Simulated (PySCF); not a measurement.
# MgAt+: from the state search to spectroscopic constants

One job finds the state of MgAt+, follows it along the bond with each method and fits the curves.

Method: Mg cc-pVDZ, At cc-pVDZ-PP with ECP60, scalar-relativistic core potentials; program: PySCF 2.14.0.

## Step 1: The job

Settings of the job:

* atoms: Mg, At
* charge: 1
* basis: Mg cc-pVDZ, At cc-pVDZ-PP with ECP60
* Hamiltonian: scalar-relativistic core potentials
* basis functions: 41
* electrons treated: 36
* masses in u: 23.9850, 209.9871
* levels: PBE0, PBE, r²SCAN, MN15, LDA, r²SCAN0, HF, MP2, SCS-MP2, CCSD, CCSD(T)
* grid: 80 radial by 434 angular points
* occupations: held fixed by the projection of orbital angular momentum
* dissociation limit: Mg+ + At, each in its ground configuration
* starting distance in angstrom: 2.880
* values of 2S to try: 0, 2

On the command line:

```console
> OMP_NUM_THREADS=1 python dia.py task.json out
```

The job searches for the state first and then visits each distance with every level. Its results follow level by level.

## Step 2: Search for the lowest state

Unrestricted PBE0 solutions at 2.880 Å, counted from the lowest. The search isn't exhaustive.

| 2Ms+1 | unpaired | term | E (eV) | ⟨S²⟩ | ⟨Lz²⟩ | μ (D) |
| --- | --- | --- | --- | --- | --- | --- |
| 1 | none | ¹Σ⁺ | 0.00 | 0.00 | 0.00 | -13.54 |
| 3 | σ ↑, π ↑ | ³Π | 1.03 | 2.00 | 1.00 | -6.66 |
| 1 | σ ↑, π ↓ | not assigned | 1.08 | 1.00 | 1.00 | -6.67 |
| 3 | σ ↑↑ | ³Σ⁺ | 2.28 | 2.00 | 0.00 | -7.93 |
| 3 | π ↑↑ | not assigned | 4.09 | 2.00 | 2.00 | -7.05 |
| 1 | π ↑↓ | not assigned | 4.20 | 1.02 | 2.00 | -6.94 |
| 3 | π ↑↑ | not assigned | 4.21 | 2.00 | 2.00 | -7.00 |
| 3 | σ ↑, π ↑ | ³Π | 5.50 | 2.00 | 1.00 | -8.20 |
| 1 | π ↑↓ | not assigned | 5.86 | 1.00 | 2.01 | 0.46 |
| 1 | none | not assigned | 7.04 | 0.00 | 2.00 | 0.45 |

A term symbol stands only where ⟨S²⟩ and ⟨Lz²⟩ are near those of a pure state. A positive dipole points from Mg to At; in an ion it is taken about the centre of mass and does not tell which atom is negative.

Followed over a short scan are these candidates:

| 2Ms+1 | unpaired | R at minimum (Å) | energy at minimum (eV) |
| --- | --- | --- | --- |
| 1 | none | 2.56 | 0.00 |
| 3 | σ ↑, π ↑ | not bracketed | ≤ 1.33 |
| 1 | σ ↑, π ↓ | not bracketed | ≤ 1.38 |

The search made 11 SCF attempts at the starting distance; with the short scans it took 7.3 s of wall time (1 thread, shared host).

## Step 3: First curve: PBE0

State followed: ¹Σ⁺ (singlet), closed shell. The scan is laid around 2.559 Å.

Output of the SCF at 2.559 Å:

```text
******** <class 'pyscf.dft.uks_symm.SymAdaptedUKS'> ********
method = SymAdaptedUKS
initial guess = minao
damping factor = 0
level_shift factor = 0
DIIS = <class 'pyscf.scf.diis.CDIIS'>
diis_start_cycle = 1
diis_space = 10
diis_damp = 0
SCF conv_tol = 1e-09
SCF conv_tol_grad = None
SCF max_cycles = 60
direct_scf = False
max_memory 909 MB (current use 279 MB)
number electrons alpha = 18  beta = 18
XC library pyscf.dft.libxc version 7.0.0
    S. Lehtola, C. Steigemann, M. J.T. Oliveira, and M. A.L. Marques.,  SoftwareX 7, 1–5 (2018)
XC functionals = PBE0
    C. Adamo and V. Barone.,  J. Chem. Phys. 110, 6158 (1999)
    M. Ernzerhof and G. E. Scuseria.,  J. Chem. Phys. 110, 5029 (1999)
small_rho_cutoff = 0
Overwritten attributes  get_occ get_jk get_k get_hcore get_j  of <class 'pyscf.dft.uks_symm.SymAdaptedUKS'>
Set gradient conv threshold to 3.16228e-05
init E= -462.210943559664
cycle= 1 E= -462.234519711195  delta_E= -0.0236  |g|= 0.015  |ddm|= 0.13
cycle= 2 E= -462.234571116284  delta_E= -5.14e-05  |g|= 0.0151  |ddm|= 0.122
cycle= 3 E= -462.234735732171  delta_E= -0.000165  |g|= 0.00287  |ddm|= 0.0645
cycle= 4 E= -462.234741854474  delta_E= -6.12e-06  |g|= 0.000772  |ddm|= 0.014
cycle= 5 E= -462.234742495374  delta_E= -6.41e-07  |g|= 5.79e-05  |ddm|= 0.004
cycle= 6 E= -462.234742500098  delta_E= -4.72e-09  |g|= 3.78e-06  |ddm|= 0.000499
cycle= 7 E= -462.234742500135  delta_E= -3.67e-11  |g|= 5.95e-07  |ddm|= 3.42e-05
Extra cycle  E= -462.234742500135  delta_E= 1.14e-13  |g|= 6.85e-07  |ddm|= 9.96e-06
converged SCF energy = -462.234742500135  <S^2> = -2.1316282e-14  2S+1 = 1
```

The curve and what changes along it:

| R (Å) | E (eV) | μ (D) | Mulliken charge of Mg (e) | Mayer bond order | ⟨S²⟩ | HOMO (eV) | LUMO (eV) |
| --- | --- | --- | --- | --- | --- | --- | --- |
| 2.2007 | 0.9499 | -10.25 | 0.71 | 1.79 | 0.00 | -12.63 | -8.64 |
| 2.3031 | 0.4222 | -10.81 | 0.75 | 1.71 | 0.00 | -12.41 | -8.76 |
| 2.4055 | 0.1317 | -11.35 | 0.79 | 1.62 | 0.00 | -12.22 | -8.88 |
| 2.4822 | 0.0290 | -11.75 | 0.82 | 1.57 | 0.00 | -12.08 | -8.97 |
| 2.5590 | 0.0000 | -12.13 | 0.86 | 1.51 | 0.00 | -11.96 | -9.05 |
| 2.6358 | 0.0276 | -12.50 | 0.88 | 1.46 | 0.00 | -11.85 | -9.14 |
| 2.7381 | 0.1285 | -12.96 | 0.92 | 1.39 | 0.00 | -11.72 | -9.25 |
| 2.8661 | 0.3231 | -13.49 | 0.94 | 1.32 | 0.00 | -11.58 | -9.38 |
| 3.0196 | 0.6108 | -14.05 | 0.96 | 1.25 | 0.00 | -11.45 | -9.52 |
| 3.2243 | 1.0240 | -14.67 | 0.97 | 1.18 | 0.00 | -11.32 | -9.68 |

Fit: Re = 2.556 Å, ωe = 349 cm⁻¹, ωexe = 1.09 cm⁻¹, αe = 0.000508 cm⁻¹, Be = 0.1198 cm⁻¹, De = 2.19 eV, μ = -12.12 D.

Orbitals nearest the gap at 2.559 Å:

| spin | orbital | ε (eV) | filled | made of |
| --- | --- | --- | --- | --- |
| both | σ | -25.53 | yes | At s 96 % |
| both | σ | -13.87 | yes | At p 58 %, Mg s 34 % |
| both | π | -11.96 | yes | At p 93 % |
| both | π | -11.96 | yes | At p 93 % |
| both | σ | -9.05 | no | Mg s 60 %, Mg p 23 %, At p 17 % |
| both | π | -5.83 | no | Mg p 94 % |
| both | π | -5.83 | no | Mg p 94 % |

Polarisability there: 85.1 bohr³ along the bond, 40.6 across it. Without diffuse functions these come out too small, above all across the bond.

## Step 4: Orbitals, density and potential

Orbitals, density, ELF and potential are computed afterwards from the orbital file.

Frontier orbitals at PBE0, with the share of their density that lies nearest to each atom:

| orbital | energy (eV) | lies on |
| --- | --- | --- |
| HOMO-1 | -11.96 | At2 91 %; Mg1 9 % |
| HOMO | -11.96 | At2 91 %; Mg1 9 % |
| LUMO | -9.05 | Mg1 81 %; At2 19 % |

ELF in a plane through or near 2 of the atoms.

Ten even steps from ' ' (0.00) to '@' (0.86):
```
                              ....::::::::..            
                ..::----::::::::--========--::..        
              ..--++****++======++****##**++--::        
            ..::==**##%%##******####%%%%##**++--..      
            ..::--++##%%%%########%%%%%%%%##++--..      
        ....      ..--##%%%%%%##%%%%%%%%%%%%**==::..    
      ..::..          --##%%%%##**++++++**####++--..    
      --::    ..--==::  ++%%##++====++++==**##**--..    
    ..++..    ++@@@@%%..--##**====%%%%%%++==****--..    
    ::++..  ..##%%@@@@--::##**--**%%  ++##==****==..    
    ::++..  ..##%%@@@@--::##**--**%%  ++##==****==..    
    ..++..    ++@@@@%%..--##**====%%%%%%++==****--..    
      --::    ..--==::  ++%%##++====++++==**##**--..    
      ..::..          --##%%%%##**++++++**####++--..    
        ....      ..--##%%%%%%##%%%%%%%%%%%%**==::..    
            ..::--++##%%%%########%%%%%%%%##++--..      
            ..::==**##%%##******####%%%%##**++--..      
              ..--++****++======++****##**++--::        
                ..::----::::::::--========--::..        
                              ....::::::::..            
```
The map spans 7.8 Å across and 5.2 Å up, centred on the molecule. Atoms in the plane (x, y in Å): Mg1 (-1.3, 0.0), At2 (1.3, 0.0).

On the surface of density 0.002 e/bohr³ the electrostatic potential runs from 3.58 V near At2 to 14.36 V near Mg1.

Core electrons inside the core potentials are missing from the density.

## Step 5: Higher solutions at PBE0

State 2: ³Π (triplet), unpaired electrons σ ↑, π ↑, an excited solution.

Output of the SCF at 2.559 Å:

```text
******** <class 'pyscf.dft.uks_symm.SymAdaptedUKS'> ********
method = SymAdaptedUKS
initial guess = minao
damping factor = 0
level_shift factor = 0
DIIS = <class 'pyscf.scf.diis.CDIIS'>
diis_start_cycle = 1
diis_space = 10
diis_damp = 0
SCF conv_tol = 1e-09
SCF conv_tol_grad = None
SCF max_cycles = 60
direct_scf = False
max_memory 909 MB (current use 345 MB)
number electrons alpha = 19  beta = 17
XC library pyscf.dft.libxc version 7.0.0
    S. Lehtola, C. Steigemann, M. J.T. Oliveira, and M. A.L. Marques.,  SoftwareX 7, 1–5 (2018)
XC functionals = PBE0
    C. Adamo and V. Barone.,  J. Chem. Phys. 110, 6158 (1999)
    M. Ernzerhof and G. E. Scuseria.,  J. Chem. Phys. 110, 5029 (1999)
small_rho_cutoff = 0
Set gradient conv threshold to 3.16228e-05
init E= -462.159463613618
cycle= 1 E= -462.16624217826  delta_E= -0.00678  |g|= 0.00695  |ddm|= 0.17
cycle= 2 E= -462.166278398736  delta_E= -3.62e-05  |g|= 0.00489  |ddm|= 0.0638
cycle= 3 E= -462.166292705353  delta_E= -1.43e-05  |g|= 0.00041  |ddm|= 0.0191
cycle= 4 E= -462.166292814905  delta_E= -1.1e-07  |g|= 0.000125  |ddm|= 0.00192
cycle= 5 E= -462.166292831789  delta_E= -1.69e-08  |g|= 3.83e-05  |ddm|= 0.000606
cycle= 6 E= -462.166292833955  delta_E= -2.17e-09  |g|= 4.77e-06  |ddm|= 0.00032
cycle= 7 E= -462.166292834014  delta_E= -5.87e-11  |g|= 6.49e-07  |ddm|= 5.69e-05
Extra cycle  E= -462.166292834014  delta_E= -5.68e-13  |g|= 2.84e-07  |ddm|= 7.86e-06
converged SCF energy = -462.166292834014  <S^2> = 2.001882  2S+1 = 3.0012544
```

Re = 3.073 Å, ωe = 165.7 cm⁻¹, ωexe = 0.930 cm⁻¹, αe = 0.000609 cm⁻¹, Be = 0.08293 cm⁻¹, μ = -7.84 D. Its minimum lies 1.33 eV above that of the lowest state.

State 3: Ms = 0 determinant of mixed spin (⟨S²⟩ = 1.00), unpaired electrons σ ↑, π ↓, an excited solution.

The SCF at the reference distance, 2.559 Å, printed:

```text
******** <class 'pyscf.dft.uks_symm.SymAdaptedUKS'> ********
method = SymAdaptedUKS
initial guess = minao
damping factor = 0
level_shift factor = 0
DIIS = <class 'pyscf.scf.diis.CDIIS'>
diis_start_cycle = 1
diis_space = 10
diis_damp = 0
SCF conv_tol = 1e-09
SCF conv_tol_grad = None
SCF max_cycles = 60
direct_scf = False
max_memory 909 MB (current use 345 MB)
number electrons alpha = 18  beta = 18
XC library pyscf.dft.libxc version 7.0.0
    S. Lehtola, C. Steigemann, M. J.T. Oliveira, and M. A.L. Marques.,  SoftwareX 7, 1–5 (2018)
XC functionals = PBE0
    C. Adamo and V. Barone.,  J. Chem. Phys. 110, 6158 (1999)
    M. Ernzerhof and G. E. Scuseria.,  J. Chem. Phys. 110, 5029 (1999)
small_rho_cutoff = 0
Set gradient conv threshold to 3.16228e-05
init E= -462.15767571185
cycle= 1 E= -462.164608775154  delta_E= -0.00693  |g|= 0.00687  |ddm|= 0.169
cycle= 2 E= -462.164643476096  delta_E= -3.47e-05  |g|= 0.00477  |ddm|= 0.0618
cycle= 3 E= -462.164656815281  delta_E= -1.33e-05  |g|= 0.000385  |ddm|= 0.0183
cycle= 4 E= -462.164656895977  delta_E= -8.07e-08  |g|= 0.000111  |ddm|= 0.00175
cycle= 5 E= -462.164656907541  delta_E= -1.16e-08  |g|= 2.8e-05  |ddm|= 0.000524
cycle= 6 E= -462.164656908393  delta_E= -8.52e-10  |g|= 1.68e-06  |ddm|= 0.000238
Extra cycle  E= -462.164656908399  delta_E= -5.57e-12  |g|= 6.28e-07  |ddm|= 1.27e-05
converged SCF energy = -462.164656908399  <S^2> = 1.0020181  2S+1 = 2.2378723
```

Re = 3.073 Å, ωe = 164.4 cm⁻¹; the determinant mixes terms (⟨S²⟩ = 1.00, ⟨Lz²⟩ = 1.00), so these belong to no real state. Its minimum lies 1.38 eV above that of the lowest state.

Energy (eV) from the lowest point of the lowest state:

| R (Å) | lowest | state 2 | state 3 |
| --- | --- | --- | --- |
| 2.201 | 0.950 | 3.890 | 3.932 |
| 2.303 | 0.422 | 3.042 | 3.084 |
| 2.405 | 0.132 | 2.440 | 2.483 |
| 2.482 | 0.029 | 2.111 | 2.155 |
| 2.559 | 0.000 | 1.863 | 1.907 |
| 2.636 | 0.028 | 1.678 | 1.723 |
| 2.738 | 0.129 | 1.508 | 1.554 |
| 2.866 | 0.323 | 1.386 | 1.434 |
| 3.020 | 0.611 | 1.330 | 1.379 |
| 3.224 | 1.024 | 1.348 | 1.397 |

## Step 6: PBE

Output of the SCF at 2.559 Å:

```text
******** <class 'pyscf.dft.uks_symm.SymAdaptedUKS'> ********
method = SymAdaptedUKS
initial guess = minao
damping factor = 0
level_shift factor = 0
DIIS = <class 'pyscf.scf.diis.CDIIS'>
diis_start_cycle = 1
diis_space = 10
diis_damp = 0
SCF conv_tol = 1e-09
SCF conv_tol_grad = None
SCF max_cycles = 60
direct_scf = False
max_memory 909 MB (current use 345 MB)
number electrons alpha = 18  beta = 18
XC library pyscf.dft.libxc version 7.0.0
    S. Lehtola, C. Steigemann, M. J.T. Oliveira, and M. A.L. Marques.,  SoftwareX 7, 1–5 (2018)
XC functionals = PBE
    J. P. Perdew, K. Burke, and M. Ernzerhof.,  Phys. Rev. Lett. 77, 3865 (1996)
    J. P. Perdew, K. Burke, and M. Ernzerhof.,  Phys. Rev. Lett. 78, 1396 (1997)
    J. P. Perdew, K. Burke, and M. Ernzerhof.,  Phys. Rev. Lett. 77, 3865 (1996)
    J. P. Perdew, K. Burke, and M. Ernzerhof.,  Phys. Rev. Lett. 78, 1396 (1997)
small_rho_cutoff = 0
Set gradient conv threshold to 3.16228e-05
init E= -462.226229545125
cycle= 1 E= -462.226232091236  delta_E= -2.55e-06  |g|= 0.0302  |ddm|= 0.345
cycle= 2 E= -462.221631838296  delta_E= 0.0046  |g|= 0.0726  |ddm|= 0.541
cycle= 3 E= -462.227347868576  delta_E= -0.00572  |g|= 0.00394  |ddm|= 0.347
cycle= 4 E= -462.227371189755  delta_E= -2.33e-05  |g|= 0.000785  |ddm|= 0.0269
cycle= 5 E= -462.227371564027  delta_E= -3.74e-07  |g|= 0.000233  |ddm|= 0.00281
cycle= 6 E= -462.227371631526  delta_E= -6.75e-08  |g|= 1.67e-05  |ddm|= 0.00135
cycle= 7 E= -462.22737163177  delta_E= -2.45e-10  |g|= 1.91e-06  |ddm|= 6.98e-05
Extra cycle  E= -462.227371631749  delta_E= 2.18e-11  |g|= 4.85e-06  |ddm|= 3.82e-05
converged SCF energy = -462.227371631749  <S^2> = -2.8421709e-14  2S+1 = 1
```

Re = 2.577 Å, ωe = 335 cm⁻¹, ωexe = 1.14 cm⁻¹, αe = 0.000531 cm⁻¹, Be = 0.1179 cm⁻¹, De = 2.32 eV, μ = -11.59 D. 5.3 s of CPU time for 12 points, integrals apart.

## Step 7: r²SCAN (meta-GGA)

Output of the SCF at 2.559 Å:

```text
******** <class 'pyscf.dft.uks_symm.SymAdaptedUKS'> ********
method = SymAdaptedUKS
initial guess = minao
damping factor = 0
level_shift factor = 0
DIIS = <class 'pyscf.scf.diis.CDIIS'>
diis_start_cycle = 1
diis_space = 10
diis_damp = 0
SCF conv_tol = 1e-09
SCF conv_tol_grad = None
SCF max_cycles = 60
direct_scf = False
max_memory 909 MB (current use 345 MB)
number electrons alpha = 18  beta = 18
XC library pyscf.dft.libxc version 7.0.0
    S. Lehtola, C. Steigemann, M. J.T. Oliveira, and M. A.L. Marques.,  SoftwareX 7, 1–5 (2018)
XC functionals = R2SCAN
    J. W. Furness, A. D. Kaplan, J. Ning, J. P. Perdew, and J. Sun.,  J. Phys. Chem. Lett. 11, 8208-8215 (2020)
    J. W. Furness, A. D. Kaplan, J. Ning, J. P. Perdew, and J. Sun.,  J. Phys. Chem. Lett. 11, 9248-9248 (2020)
    J. W. Furness, A. D. Kaplan, J. Ning, J. P. Perdew, and J. Sun.,  J. Phys. Chem. Lett. 11, 8208-8215 (2020)
    J. W. Furness, A. D. Kaplan, J. Ning, J. P. Perdew, and J. Sun.,  J. Phys. Chem. Lett. 11, 9248-9248 (2020)
small_rho_cutoff = 0
Set gradient conv threshold to 3.16228e-05
init E= -462.421041497731
cycle= 1 E= -462.421377683199  delta_E= -0.000336  |g|= 0.00661  |ddm|= 0.234
cycle= 2 E= -462.421246180449  delta_E= 0.000132  |g|= 0.0136  |ddm|= 0.0922
cycle= 3 E= -462.421439454721  delta_E= -0.000193  |g|= 0.00107  |ddm|= 0.0585
cycle= 4 E= -462.421440885567  delta_E= -1.43e-06  |g|= 8.54e-05  |ddm|= 0.00676
cycle= 5 E= -462.421440891349  delta_E= -5.78e-09  |g|= 4.25e-05  |ddm|= 0.000739
cycle= 6 E= -462.421440892716  delta_E= -1.37e-09  |g|= 2.35e-06  |ddm|= 0.000135
cycle= 7 E= -462.421440892721  delta_E= -4.77e-12  |g|= 3.44e-07  |ddm|= 1.64e-05
Extra cycle  E= -462.421440892722  delta_E= -5.68e-13  |g|= 6.69e-07  |ddm|= 4.69e-06
converged SCF energy = -462.421440892722  <S^2> = -3.1974423e-14  2S+1 = 1
```

Re = 2.554 Å, ωe = 352 cm⁻¹, ωexe = 1.11 cm⁻¹, αe = 0.000507 cm⁻¹, Be = 0.1200 cm⁻¹, De = 2.17 eV, μ = -12.34 D.

(Part 1 of 2 ends here.)
